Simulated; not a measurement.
# Sm3F2: a trial structure relaxed, part 2 of 4

Aim: relax a trial structure of Sm3F2 and see where it ends.

DFT PBE, scalar-relativistic, plane waves, PAW; 4f electrons in the core of a trivalent norm-conserving potential. The steps go on from the part before.

### Step 3. A loose first relaxation

File input.yaml:

```yaml
crystal:
  lattice:
    - [6.06884415, 0.0, 0.0]
    - [0.0, 6.06884415, 0.0]
    - [0.0, 0.0, 3.44331784]
  atoms:
    - { symbol: Sm, position: [0.5, 0.0, 0.5] }
    - { symbol: Sm, position: [0.0, 0.5, 0.5] }
    - { symbol: Sm, position: [0.5, 0.5, 0.5] }
    - { symbol: F, position: [0.0, 0.0, 0.33978754] }
    - { symbol: F, position: [0.0, 0.0, 0.66021246] }
basis:
  ecutwfc: 690
kpoints:
  mp_grid: { grid: [4, 4, 6] }
hamiltonian:
  xc: pbe
  pseudopotentials:
    kind: paw
    paw: { Sm: "pseudopotentials/pbe/nc/lanthanide_3plus/Sm.nc.paw" }
scf:
  occupations: { method: gaussian, width: 0.1 }
  lower_state_search: "off"
output:
  forces: true
  stress: true
  eigenvalues: true
relax:
  adjacent_minimum: "off"
  f_tol: 0.04
  max_steps: 70
  cell: { stress_tol: 0.4 }
```

Launch:

```sh
> dft run input.yaml --threads 1 --pin off --max-ram 2560MiB --backend cpu --events-out ev --progress --plain --runs-dir out
```

The log of the run:

```text
Warning: RAYON_NUM_THREADS=1 ignored (pool sized by the plan → 1); use --threads N
Sm: read from a norm-conserving record beside PAW files; such a site has no one-centre terms, and under a hybrid no exact exchange with its core (scaled_semilocal), whatever hamiltonian.pseudopotentials.frozen_core_exchange says
Engine: dft, x86_64-unknown-linux-gnu
Pseudopotentials: kind: paw
Pseudopotential: Sm, nc, valence charge 11, recommended cutoff 680.284656 eV (normal), <dir>
Pseudopotential: F, paw, valence charge 7, recommended cutoff 420 eV (normal), F.paw
Functional definition: PBE
  parameter kappa = 0.804
  parameter beta = 0.06672455060314922
  exchange = pbe_x(kappa = kappa, mu = beta*pi^2/3)
  correlation = pbe_c(beta = beta)
Crystal: 5 atoms, lattice volume = 126.820 Å³
Basis set: ecut = 690 eV, 5187 PW (Γ), exchange–correlation on 108×108×60 points (8 copies of the dense FFT grid, shifted against one another)
Bands: 29, of which v1, the nominal top of the filled ones, is band 24 counted from 1 (23 counted from 0)
Symmetry: 16 space group operations
Space group: P4/mmm (ITA 123), of the structure as read, at distance tolerance 5.0e-5 Å
k-points: 24 of 96
Non-local potential: Sm, projectors of the file, l = 0: 2, l = 1: 2, l = 2: 2, l = 3: 1
Non-local potential: F, projectors of the file, l = 0: 2, l = 1: 2, l = 2: 1
PAW form: soft (Blöchl's): semilocal exchange-correlation on the pseudo side does not see the compensation charge
PAW one-centre angular grid: F, 110 points (default); XC on 64 Gauss nodes
Initial density: superposition of atomic densities (chi_scale 0.1, normalization cell, long waves kept (reshape's long-wave potential 0.69 eV rms))
Initial wavefunctions: pseudopotential atomic-orbital guess
Functional: x = pbe(κ = 0.804, μ = 0.2195149727645171), c = pbe(β = 0.06672455060314922)
SCF iter   1: F=—  HF=-5047.817056 eV  |F-HF|=—  |Δ(HF+E_count)|=         —  Δρ=6.17e-1  dr2=1.29e3  ethr=3.10e-3  ⟨swp⟩=8.0  Hψ=3565  notcnv=0
preconditioner: auto → Kerker (q_TF=auto, 2.312 Å⁻¹)  [metal: Δε(μ)=0.020 eV  Ē_g=5.335 eV  σ=0.100 eV  W_gap=0.11  n_scr=22 (ndim 8)  ℏωp=15.8 eV  f_vac=0.000  D(μ)=2.19/eV (n_scr^D=8)]
SCF iter   2: F=—  HF=-4894.389604 eV  |F-HF|=—  |Δ(HF+E_count)|=    1.53e2  Δρ=2.77e-1  dr2=5.35e1  ethr=3.10e-3  ⟨swp⟩=14.0  Hψ=8072  notcnv=0  defer=11
SCF iter   3: F=—  HF=-4880.879941 eV  |F-HF|=—  |Δ(HF+E_count)|=    1.35e1  Δρ=1.18e-1  dr2=1.77e1  ethr=3.10e-3  ⟨swp⟩=6.9  Hψ=2470  notcnv=0  defer=23
SCF iter   4: F=—  HF=-4876.977734 eV  |F-HF|=—  |Δ(HF+E_count)|=    3.90e0  Δρ=5.35e-2  dr2=7.95e0  ethr=3.10e-3  ⟨swp⟩=5.4  Hψ=2066  notcnv=0  defer=22
SCF iter   5: F=—  HF=-4875.281378 eV  |F-HF|=—  |Δ(HF+E_count)|=    1.70e0  Δρ=1.53e-2  dr2=1.69e0  ethr=3.10e-3  ⟨swp⟩=5.8  Hψ=1852  notcnv=0  defer=19
SCF iter   6: F=—  HF=-4874.888003 eV  |F-HF|=—  |Δ(HF+E_count)|=   3.93e-1  Δρ=1.52e-2  dr2=5.36e-1  ethr=3.10e-3  ⟨swp⟩=4.6  Hψ=1274  notcnv=0  defer=15
SCF iter   7: F=—  HF=-4874.727977 eV  |F-HF|=—  |Δ(HF+E_count)|=   1.60e-1  Δρ=7.61e-3  dr2=7.92e-2  ethr=1.14e-3  ⟨swp⟩=5.3  Hψ=1591  notcnv=0  defer=12
SCF iter   8: F=—  HF=-4874.705942 eV  |F-HF|=—  |Δ(HF+E_count)|=   2.20e-2  Δρ=1.32e-3  dr2=4.05e-3  ethr=1.69e-4  ⟨swp⟩=3.1  Hψ=1549  notcnv=0  defer=12
SCF iter   9: F=—  HF=-4874.705500 eV  |F-HF|=—  |Δ(HF+E_count)|=   4.42e-4  Δρ=4.40e-4  dr2=4.28e-4  ethr=8.62e-6  ⟨swp⟩=3.0  Hψ=1167  notcnv=0  defer=10
SCF iter  10: F=—  HF=-4874.705384 eV  |F-HF|=—  |Δ(HF+E_count)|=   1.15e-4  Δρ=8.11e-5  dr2=1.58e-5  ethr=9.11e-7  ⟨swp⟩=2.8  Hψ=1242  notcnv=0  defer=10
SCF iter  11: F=—  HF=-4874.705374 eV  |F-HF|=—  |Δ(HF+E_count)|=   9.68e-6  Δρ=2.29e-5  dr2=8.82e-7  ethr=3.35e-8  ⟨swp⟩=3.3  Hψ=1375  notcnv=0  defer=10
SCF iter  12: F=-4874.705375 eV  HF=-4874.705375 eV  |F-HF|=9.73e-9  |Δ(HF+E_count)|=   2.35e-7  Δρ=5.28e-6  dr2=5.57e-8  ethr=2.13e-10  ⟨swp⟩=15.4  Hψ=5739  notcnv=0
SCF 1 converged in 12 iterations: F = -4874.705375 eV  dr2 = 5.57e-8
relax step   1: F+E_penalty+E_count = -4874.70537466 eV  Δ(F+E_penalty+E_count) = +0.000e0 eV  max|allowed force component| = 2.938e1 eV/Å  Δτ_max = 0.0000 Å  P = +17.386 GPa  Ω = 126.820 Å³  (12 SCF iters, dr2 threshold 1.00e-7 eV, accepted)
Crystal: 5 atoms, lattice volume = 143.288 Å³
Basis set: ecut = 690 eV, 5943 PW (Γ), exchange–correlation on 108×108×60 points (8 copies of the dense FFT grid, shifted against one another)
Initial density: handed on by an earlier stage of this run
Initial wavefunctions: those handed on with the density
SCF iter   1: F=—  HF=-4887.491154 eV  |F-HF|=—  |Δ(HF+E_count)|=         —  Δρ=1.20e-1  dr2=3.97e1  ethr=3.10e-3  ⟨swp⟩=15.3  Hψ=4933  notcnv=0
preconditioner: auto → Kerker (q_TF=auto, 2.266 Å⁻¹)  [metal: Δε(μ)=0.016 eV  Ē_g=4.919 eV  σ=0.100 eV  W_gap=0.09  n_scr=38 (ndim 8)  ℏωp=11.2 eV  f_vac=0.000  D(μ)=4.93/eV (n_scr^D=38)]
SCF iter   2: F=—  HF=-4880.469609 eV  |F-HF|=—  |Δ(HF+E_count)|=    7.02e0  Δρ=6.27e-2  dr2=4.31e0  ethr=3.10e-3  ⟨swp⟩=4.2  Hψ=1850  notcnv=0  defer=7
SCF iter   3: F=—  HF=-4879.567368 eV  |F-HF|=—  |Δ(HF+E_count)|=   9.02e-1  Δρ=2.67e-2  dr2=2.24e0  ethr=3.10e-3  ⟨swp⟩=2.8  Hψ=1510  notcnv=0  defer=7
SCF iter   4: F=—  HF=-4879.221368 eV  |F-HF|=—  |Δ(HF+E_count)|=   3.46e-1  Δρ=3.44e-2  dr2=1.44e0  ethr=3.10e-3  ⟨swp⟩=3.4  Hψ=1357  notcnv=0  defer=7
SCF iter   5: F=—  HF=-4879.138467 eV  |F-HF|=—  |Δ(HF+E_count)|=   8.29e-2  Δρ=2.59e-2  dr2=1.24e0  ethr=3.07e-3  ⟨swp⟩=2.3  Hψ=990  notcnv=0  defer=7
SCF iter   6: F=—  HF=-4879.080884 eV  |F-HF|=—  |Δ(HF+E_count)|=   5.76e-2  Δρ=1.38e-2  dr2=3.84e-1  ethr=2.64e-3  ⟨swp⟩=1.1  Hψ=806  notcnv=0  defer=6
SCF iter   7: F=—  HF=-4879.058933 eV  |F-HF|=—  |Δ(HF+E_count)|=   2.20e-2  Δρ=1.81e-3  dr2=7.53e-3  ethr=8.17e-4  ⟨swp⟩=1.6  Hψ=722  notcnv=0  defer=6
SCF iter   8: F=—  HF=-4879.058805 eV  |F-HF|=—  |Δ(HF+E_count)|=   1.28e-4  Δρ=2.32e-3  dr2=9.54e-3  ethr=1.60e-5  ⟨swp⟩=2.0  Hψ=876  notcnv=0  defer=6
SCF iter   9: F=—  HF=-4879.058317 eV  |F-HF|=—  |Δ(HF+E_count)|=   4.87e-4  Δρ=6.01e-4  dr2=5.85e-4  ethr=1.60e-5  ⟨swp⟩=1.0  Hψ=691  notcnv=0  defer=6
SCF iter  10: F=—  HF=-4879.058271 eV  |F-HF|=—  |Δ(HF+E_count)|=   4.68e-5  Δρ=1.63e-4  dr2=4.74e-5  ethr=1.24e-6  ⟨swp⟩=2.0  Hψ=846  notcnv=0  defer=6
SCF iter  11: F=—  HF=-4879.058253 eV  |F-HF|=—  |Δ(HF+E_count)|=   1.74e-5  Δρ=4.06e-5  dr2=3.42e-6  ethr=1.01e-7  ⟨swp⟩=1.9  Hψ=838  notcnv=0  defer=6
SCF iter  12: F=-4879.058253 eV  HF=-4879.058253 eV  |F-HF|=9.02e-8  |Δ(HF+E_count)|=   8.45e-9  Δρ=7.24e-6  dr2=1.05e-7  ethr=1.06e-9  ⟨swp⟩=7.3  Hψ=3858  notcnv=0
SCF 2 converged in 12 iterations: F = -4879.058253 eV  dr2 = 1.05e-7
relax step   2: F+E_penalty+E_count = -4879.05825318 eV  Δ(F+E_penalty+E_count) = -4.353e0 eV  max|allowed force component| = 1.365e1 eV/Å  Δτ_max = 0.0966 Å  P = +5.506 GPa  Ω = 143.288 Å³  energy of the carried Pulay correction = -2.343e-3 eV  (12 SCF iters, dr2 threshold 5.00e-7 eV, accepted)
Crystal: 5 atoms, lattice volume = 141.533 Å³
Basis set: ecut = 690 eV, 5871 PW (Γ), exchange–correlation on 108×108×60 points (8 copies of the dense FFT grid, shifted against one another)
SCF iter   1: F=—  HF=-4883.869947 eV  |F-HF|=—  |Δ(HF+E_count)|=         —  Δρ=9.55e-2  dr2=1.54e1  ethr=3.10e-3  ⟨swp⟩=10.4  Hψ=3625  notcnv=0
preconditioner: auto → Kerker (q_TF=auto, 2.270 Å⁻¹)  [metal: Δε(μ)=0.033 eV  Ē_g=5.317 eV  σ=0.100 eV  W_gap=0.18  n_scr=30 (ndim 8)  ℏωp=13.6 eV  f_vac=0.000  D(μ)=6.95/eV (n_scr^D=66)]
SCF iter   2: F=—  HF=-4882.900386 eV  |F-HF|=—  |Δ(HF+E_count)|=   9.70e-1  Δρ=9.89e-2  dr2=9.43e0  ethr=3.10e-3  ⟨swp⟩=3.0  Hψ=1597  notcnv=0  defer=4
SCF iter   3: F=—  HF=-4881.918727 eV  |F-HF|=—  |Δ(HF+E_count)|=   9.82e-1  Δρ=2.30e-2  dr2=4.75e-1  ethr=3.10e-3  ⟨swp⟩=2.1  Hψ=1499  notcnv=0  defer=4
SCF iter   4: F=—  HF=-4881.771724 eV  |F-HF|=—  |Δ(HF+E_count)|=   1.47e-1  Δρ=1.27e-2  dr2=2.67e-1  ethr=1.01e-3  ⟨swp⟩=2.7  Hψ=1520  notcnv=0  defer=5
SCF iter   5: F=—  HF=-4881.749336 eV  |F-HF|=—  |Δ(HF+E_count)|=   2.24e-2  Δρ=2.95e-3  dr2=2.28e-2  ethr=5.67e-4  ⟨swp⟩=1.4  Hψ=700  notcnv=0  defer=5
SCF iter   6: F=—  HF=-4881.746796 eV  |F-HF|=—  |Δ(HF+E_count)|=   2.54e-3  Δρ=1.16e-3  dr2=2.22e-3  ethr=4.85e-5  ⟨swp⟩=1.5  Hψ=936  notcnv=0  defer=5
SCF iter   7: F=—  HF=-4881.746600 eV  |F-HF|=—  |Δ(HF+E_count)|=   1.96e-4  Δρ=2.25e-4  dr2=8.43e-5  ethr=4.72e-6  ⟨swp⟩=2.0  Hψ=1047  notcnv=0  defer=6
SCF iter   8: F=—  HF=-4881.746624 eV  |F-HF|=—  |Δ(HF+E_count)|=   2.46e-5  Δρ=7.30e-5  dr2=1.04e-5  ethr=1.79e-7  ⟨swp⟩=2.0  Hψ=1151  notcnv=0  defer=6
SCF iter   9: F=—  HF=-4881.746625 eV  |F-HF|=—  |Δ(HF+E_count)|=   9.10e-7  Δρ=2.29e-5  dr2=1.47e-6  ethr=2.22e-8  ⟨swp⟩=2.0  Hψ=867  notcnv=0  defer=6
SCF iter  10: F=-4881.746625 eV  HF=-4881.746625 eV  |F-HF|=1.02e-9  |Δ(HF+E_count)|=   1.21e-7  Δρ=1.00e-5  dr2=1.52e-7  ethr=1.06e-9  ⟨swp⟩=9.0  Hψ=3545  notcnv=0
the search or the solves at the SCF's close seem to have found levels that the self-consistency loop had missed (the run counts 1). By its estimate they hold under 1e-12 electrons; where the run keeps them, the occupations were computed again with them
SCF 3 converged in 10 iterations: F = -4881.746625 eV  dr2 = 1.52e-7
relax step   3: F+E_penalty+E_count = -4881.74662531 eV  Δ(F+E_penalty+E_count) = -2.688e0 eV  max|allowed force component| = 7.178e0 eV/Å  Δτ_max = 0.0845 Å  P = +1.454 GPa  Ω = 141.533 Å³  energy of the carried Pulay correction = -2.107e-3 eV  (10 SCF iters, dr2 threshold 5.00e-7 eV, accepted)
[... from here on, the SCF cycles and remarks between the steps are left out ...]
relax step   4: F+E_penalty+E_count = -4882.94181712 eV  Δ(F+E_penalty+E_count) = -1.195e0 eV  max|allowed force component| = 3.530e-1 eV/Å  Δτ_max = 0.1201 Å  P = +1.415 GPa  Ω = 130.564 Å³  energy of the carried Pulay correction = -5.588e-4 eV  (12 SCF iters, dr2 threshold 5.00e-7 eV, accepted)
relax step   5: F+E_penalty+E_count = -4883.14875936 eV  Δ(F+E_penalty+E_count) = -2.069e-1 eV  max|allowed force component| = 6.575e-2 eV/Å  Δτ_max = 0.0064 Å  P = +1.670 GPa  Ω = 127.834 Å³  energy of the carried Pulay correction = -1.530e-4 eV  (10 SCF iters, dr2 threshold 5.00e-7 eV, accepted)
relax step   6: F+E_penalty+E_count = -4883.35221182 eV  Δ(F+E_penalty+E_count) = -2.035e-1 eV  max|allowed force component| = 1.629e-3 eV/Å  Δτ_max = 0.0039 Å  P = +1.024 GPa  Ω = 128.395 Å³  energy of the carried Pulay correction = -2.371e-4 eV  (11 SCF iters, dr2 threshold 5.00e-7 eV, accepted)
relax step   7: F+E_penalty+E_count = -4883.51147766 eV  Δ(F+E_penalty+E_count) = -1.593e-1 eV  max|allowed force component| = 4.536e-2 eV/Å  Δτ_max = 0.0027 Å  P = +0.255 GPa  Ω = 128.610 Å³  energy of the carried Pulay correction = -2.691e-4 eV  (11 SCF iters, dr2 threshold 5.00e-7 eV, accepted)
relax step   8: F+E_penalty+E_count = -4883.73917489 eV  Δ(F+E_penalty+E_count) = -2.277e-1 eV  max|allowed force component| = 1.303e-1 eV/Å  Δτ_max = 0.0026 Å  P = +0.499 GPa  Ω = 125.670 Å³  energy of the carried Pulay correction = +1.751e-4 eV  (8 SCF iters, dr2 threshold 5.00e-7 eV, accepted)
relax step   9: F+E_penalty+E_count = -4883.78978311 eV  Δ(F+E_penalty+E_count) = -5.061e-2 eV  max|allowed force component| = 1.881e-1 eV/Å  Δτ_max = 0.0070 Å  P = +1.007 GPa  Ω = 124.461 Å³  energy of the carried Pulay correction = +3.608e-4 eV  (7 SCF iters, dr2 threshold 5.00e-7 eV, accepted)
relax step  10: F+E_penalty+E_count = -4883.79080784 eV  Δ(F+E_penalty+E_count) = -1.025e-3 eV  max|allowed force component| = 1.102e-1 eV/Å  Δτ_max = 0.0040 Å  P = -1.029 GPa  Ω = 130.491 Å³  energy of the carried Pulay correction = -5.480e-4 eV  (7 SCF iters, dr2 threshold 5.00e-7 eV, accepted)
relax step  11: F+E_penalty+E_count = -4883.79479318 eV  Δ(F+E_penalty+E_count) = -3.985e-3 eV  max|allowed force component| = 4.121e-1 eV/Å  Δτ_max = 0.0166 Å  P = -0.074 GPa  Ω = 127.616 Å³  energy of the carried Pulay correction = -1.202e-4 eV  (8 SCF iters, dr2 threshold 5.00e-7 eV, accepted)
relax step  12: F+E_penalty+E_count = -4883.80340720 eV  Δ(F+E_penalty+E_count) = -8.614e-3 eV  max|allowed force component| = 1.821e-2 eV/Å  Δτ_max = 0.0154 Å  P = +0.038 GPa  Ω = 126.869 Å³  energy of the carried Pulay correction = -7.358e-6 eV  (6 SCF iters, dr2 threshold 5.00e-7 eV, accepted)
relax step  13: F+E_penalty+E_count = -4883.96309689 eV  Δ(F+E_penalty+E_count) = -1.597e-1 eV  max|allowed force component| = 2.005e-2 eV/Å  Δτ_max = 0.0000 Å  P = +1.252 GPa  Ω = 126.869 Å³  stress off target by 3.41e0 GPa  SCF on the basis re-selected at this cell (its energy is not comparable with the rows above)  (6 SCF iters)
relax step  14: F+E_penalty+E_count = -4884.02614862 eV  Δ(F+E_penalty+E_count) = -6.305e-2 eV  max|allowed force component| = 3.049e-2 eV/Å  Δτ_max = 0.0123 Å  P = +0.593 GPa  Ω = 131.021 Å³  energy of the carried Pulay correction = -1.459e-4 eV  (7 SCF iters, dr2 threshold 5.00e-7 eV, accepted)
relax step  15: F+E_penalty+E_count = -4884.05375915 eV  Δ(F+E_penalty+E_count) = -2.761e-2 eV  max|allowed force component| = 1.610e-2 eV/Å  Δτ_max = 0.0145 Å  P = +0.138 GPa  Ω = 135.764 Å³  energy of the carried Pulay correction = -4.225e-4 eV  (7 SCF iters, dr2 threshold 5.00e-7 eV, accepted)
Basis set: ecut = 690 eV, 5637 PW (Γ), exchange–correlation on 96×96×90 points (8 copies of the dense FFT grid, shifted against one another)
iter 1 solved again at ethr=3.97e-8 eV; its pass at ethr=3.10e-3 eV (dr2=1.87e-5 eV) is discarded
SCF iter   1: F=—  HF=-4884.054891 eV  |F-HF|=—  |Δ(HF+E_count)|=         —  Δρ=1.16e-4  dr2=1.21e-6  ethr=3.97e-8  ⟨swp⟩=5.1  Hψ=5954  notcnv=0
preconditioner: auto → LDOS  [insulator: Δε(μ)=0.099 eV  Ē_g=4.334 eV  σ=0.100 eV  W_gap=0.50  n_scr=26 (ndim 8)  ℏωp=13.9 eV  f_vac=0.065  D(μ)=2.46/eV (n_scr^D=18)  ε∞_Penn≈11.3  β→1.0]
SCF iter   2: F=—  HF=-4884.055055 eV  |F-HF|=—  |Δ(HF+E_count)|=   1.65e-4  Δρ=1.87e-5  dr2=3.47e-7  ethr=2.57e-9  ⟨swp⟩=2.5  Hψ=1230  notcnv=0
SCF iter   3: F=—  HF=-4884.055055 eV  |F-HF|=—  |Δ(HF+E_count)|=   2.04e-7  Δρ=3.16e-5  dr2=9.87e-7  ethr=7.39e-10  ⟨swp⟩=2.1  Hψ=1166  notcnv=0  recentre
SCF iter   4: F=—  HF=-4884.055055 eV  |F-HF|=—  |Δ(HF+E_count)|=   3.19e-7  Δρ=3.06e-6  dr2=1.22e-8  ethr=7.39e-10  ⟨swp⟩=2.0  Hψ=1150  notcnv=0
SCF iter   5: F=-4884.055055 eV  HF=-4884.055055 eV  |F-HF|=2.64e-10  |Δ(HF+E_count)|=   1.01e-7  Δρ=6.25e-7  dr2=5.98e-10  ethr=6.81e-12  ⟨swp⟩=7.6  Hψ=3302  notcnv=0
SCF 16 converged in 5 iterations: F = -4884.055055 eV  dr2 = 5.98e-10
relax step  16: F+E_penalty+E_count = -4884.05505523 eV  Δ(F+E_penalty+E_count) = -1.296e-3 eV  max|allowed force component| = 1.654e-2 eV/Å  Δτ_max = 0.0000 Å  P = +0.159 GPa  Ω = 135.764 Å³  stress off target by 3.50e-1 GPa  SCF on the basis re-selected at this cell (its energy is not comparable with the rows above)  (5 SCF iters)
basis re-selected at this cell: Δ(F+E_penalty+E_count) = -1.296e-3 eV, ΔP = +0.021 GPa vs the last step (what re-selecting the basis moved, of the pressure what is left beyond the Pulay correction that the steps carried, after the strain that the cell walked since its last selection, with what the two solves' SCF thresholds leave and, on support functions, any second-order correction that the steps lacked; it is no measure of the basis error at this ecutwfc). The dense FFT grid was sized anew with the basis: this SCF ran on 48×48×45 points, the steps before it on 48×48×40, so part of this shift can come from that change (see relax.cell in the input reference). This SCF's stress stands 3.50e-1 GPa from its target on what of the cell is left free (relax.cell.stress_tol is 4.00e-1 GPa) and its largest allowed force component is 1.65e-2 eV/Å (relax.f_tol is 4.00e-2 eV/Å): within both
SCF converged after 5 iterations
Free energy (F): -4884.055055 eV
Harris-Foulkes:  -4884.055055 eV  (|F-HF|=2.64e-10)
Internal energy: -4884.042780 eV  (E = F + TS)
E sigma→0 (E₀):  -4884.048917 eV
Entropy (-TS):   -0.012276 eV (-2.455 meV/atom)
Fermi energy:    7.625606 eV
--- Per-component energies (eV) ---
  E_band       = -404.527459
  E_kinetic    = 1207.428441
  E_local      = -3414.189330  (includes V_loc(G=0)·N_el)
  E_nonlocal   = 245.246382
  E_hartree    = 1229.490858
  E_xc         = -978.781472
  E_vxc        = -771.151793  (∫ρ·V_xc dr)
  E_paw        = -400.038359  (= ΣΔE_a)
  E_vpaw       = -130.842650  (= ΣTr[D̂ρ^β])
  E_aug_tail   = 0.000369  (compensation charges beyond the density's cutoff)
  E_ewald      = -2773.199669
  E_smearing   = -0.012276  (= −TS)
  E_closure    = 0.000000  (closes the sum)
  Σ components = -4884.055055   (vs F -4884.055055, Δ=0.00e0)
--- Forces (eV/Å), atoms counted from 1 ---
  atom   1  Sm     0.00000000     0.00000000     0.00000000
  atom   2  Sm     0.00000000    -0.00000000     0.00000000
  atom   3  Sm     0.00000000     0.00000000     0.00000000
  atom   4  F     -0.00000000    -0.00000000    -0.01654002
  atom   5  F      0.00000000     0.00000000     0.01654002
  max |Σ_I F_I| component: 6.71e-30 eV/Å
--- Stress (GPa, compression-positive) ---
        0.062920       0.000000       0.000000
        0.000000       0.062920      -0.000000
        0.000000      -0.000000       0.350490
  P = ⅓ Tr σ = 0.1588 GPa (1.588 kbar)
--- Band table (eV; the first three rows and the last of 24) ---
  k-point 0: bands = ["-34.2879", "-33.9838", "-32.6645", "-15.6217", "-15.6217", "-14.8525", "-14.2552", "-13.4467", "-13.2877", "-13.2595", "-13.2595", "-11.9965", "-10.4755", "-10.4755", "2.6226", "3.3688", "3.3688", "3.7780", "3.7780", "4.7745", "5.7323", "5.9744", "6.2567", "6.8543", "6.8543", "6.9287", "9.2507", "10.0456", "11.4528"]
  k-point 1: bands = ["-34.2878", "-33.9837", "-32.6645", "-15.6212", "-15.6212", "-14.8208", "-14.2886", "-13.4565", "-13.2916", "-13.2592", "-13.2592", "-12.0005", "-10.4754", "-10.4754", "2.7850", "3.3844", "3.3844", "3.7448", "3.7448", "4.7846", "5.6391", "6.0585", "6.2589", "6.7452", "6.7452", "7.0193", "9.5516", "10.1137", "11.4179"]
  k-point 2: bands = ["-34.2876", "-33.9836", "-32.6643", "-15.6203", "-15.6203", "-14.7405", "-14.3725", "-13.4760", "-13.2993", "-13.2585", "-13.2585", "-12.0084", "-10.4751", "-10.4751", "3.2065", "3.4249", "3.4249", "3.6693", "3.6693", "4.8051", "5.1129", "6.2633", "6.4145", "6.5512", "6.5512", "7.5410", "10.2193", "10.3808", "10.6661"]
  k-point 23: bands = ["-34.0156", "-34.0156", "-32.9915", "-14.9699", "-14.3391", "-13.7856", "-13.7779", "-13.3544", "-13.3544", "-13.1382", "-13.0966", "-12.9739", "-12.9739", "-12.3013", "3.0460", "3.0460", "3.7876", "3.7876", "3.8733", "4.7623", "7.5042", "8.7373", "8.7373", "8.8979", "8.8979", "8.9086", "8.9611", "10.0391", "10.6404"]
--- Relaxed structure (14 steps of the walk, 14 accepted, 2 SCFs on fresh bases) ---
  F+E_penalty+E_count = -4884.05505523 eV   max|allowed force component| = 1.654e-2 eV/Å   (the final SCF, on the basis selected at the relaxed cell)
  cell:  # Å, volume = 135.7636 Å³
    - [5.28115356537768, -6.833785111632691e-34, 7.565148369098904e-32]
    - [2.1082954067802983e-33, 5.28115356537768, -9.16018004325233e-34]
    - [3.869902993349925e-32, -5.197268306938269e-34, 4.867723611181186]
  atoms:
    - { symbol: Sm, position: [0.5, -1.1215120036403576e-33, 0.5] }
    - { symbol: Sm, position: [-2.4550802808381005e-32, 0.5, 0.5] }
    - { symbol: Sm, position: [0.5, 0.5, 0.5] }
    - { symbol: F, position: [3.541429924455118e-32, 2.967722004305365e-34, 0.26446839377851894] }
    - { symbol: F, position: [4.3320206437557347e-32, 2.967722004305365e-34, 0.7355316062214815] }
```

Run time: 7 min. Hardware: 1 thread of Intel Xeon at 2.50GHz (Skylake/Cascade Lake), shared host; peak memory 0.52 GiB.

Relaxation path:

| step | energy from step 1 (eV/cell) | largest force component (eV/Å) | pressure (GPa) | volume (Å³) |
| --- | --- | --- | --- | --- |
| 1 | 0.0000 | 29.3758 | 17.39 | 126.82 |
| 2 | -4.3529 | 13.6479 | 5.51 | 143.29 |
| 3 | -7.0413 | 7.1778 | 1.45 | 141.53 |
| 4 | -8.2364 | 0.3530 | 1.41 | 130.56 |
| 5 | -8.4434 | 0.0657 | 1.67 | 127.83 |
| 6 | -8.6468 | 0.0016 | 1.02 | 128.40 |
| 7 | -8.8061 | 0.0454 | 0.26 | 128.61 |
| 8 | -9.0338 | 0.1303 | 0.50 | 125.67 |
| 9 | -9.0844 | 0.1881 | 1.01 | 124.46 |
| 10 | -9.0854 | 0.1102 | -1.03 | 130.49 |
| 11 | -9.0894 | 0.4121 | -0.07 | 127.62 |
| 12 | -9.0980 | 0.0182 | 0.04 | 126.87 |
| 13 | -9.2577 | 0.0201 | 1.25 | 126.87 |
| 14 | -9.3208 | 0.0305 | 0.59 | 131.02 |
| 15 | -9.3484 | 0.0161 | 0.14 | 135.76 |
| 16 | -9.3497 | 0.0165 | 0.16 | 135.76 |

Step 1 is the start. Steps 13, 16 each repeat the geometry before them on a plane-wave basis chosen anew, so the energy can jump there without any move.

|  | before | after | change |
| --- | --- | --- | --- |
| a (Å) | 6.069 | 5.281 | -13.0 % |
| b (Å) | 6.069 | 5.281 | -13.0 % |
| c (Å) | 3.443 | 4.868 | +41.4 % |
| volume (Å³/atom) | 25.36 | 27.15 | +7.1 % |
| shortest distance (Å) | 1.103 | 2.293 | +107.8 % |
| space group (0.01 Å) | P4/mmm | P4/mmm | same |

Forces and stress were held to the start's 16 operations: a distortion of lower symmetry was not tested.

[end of part 2 of 4]
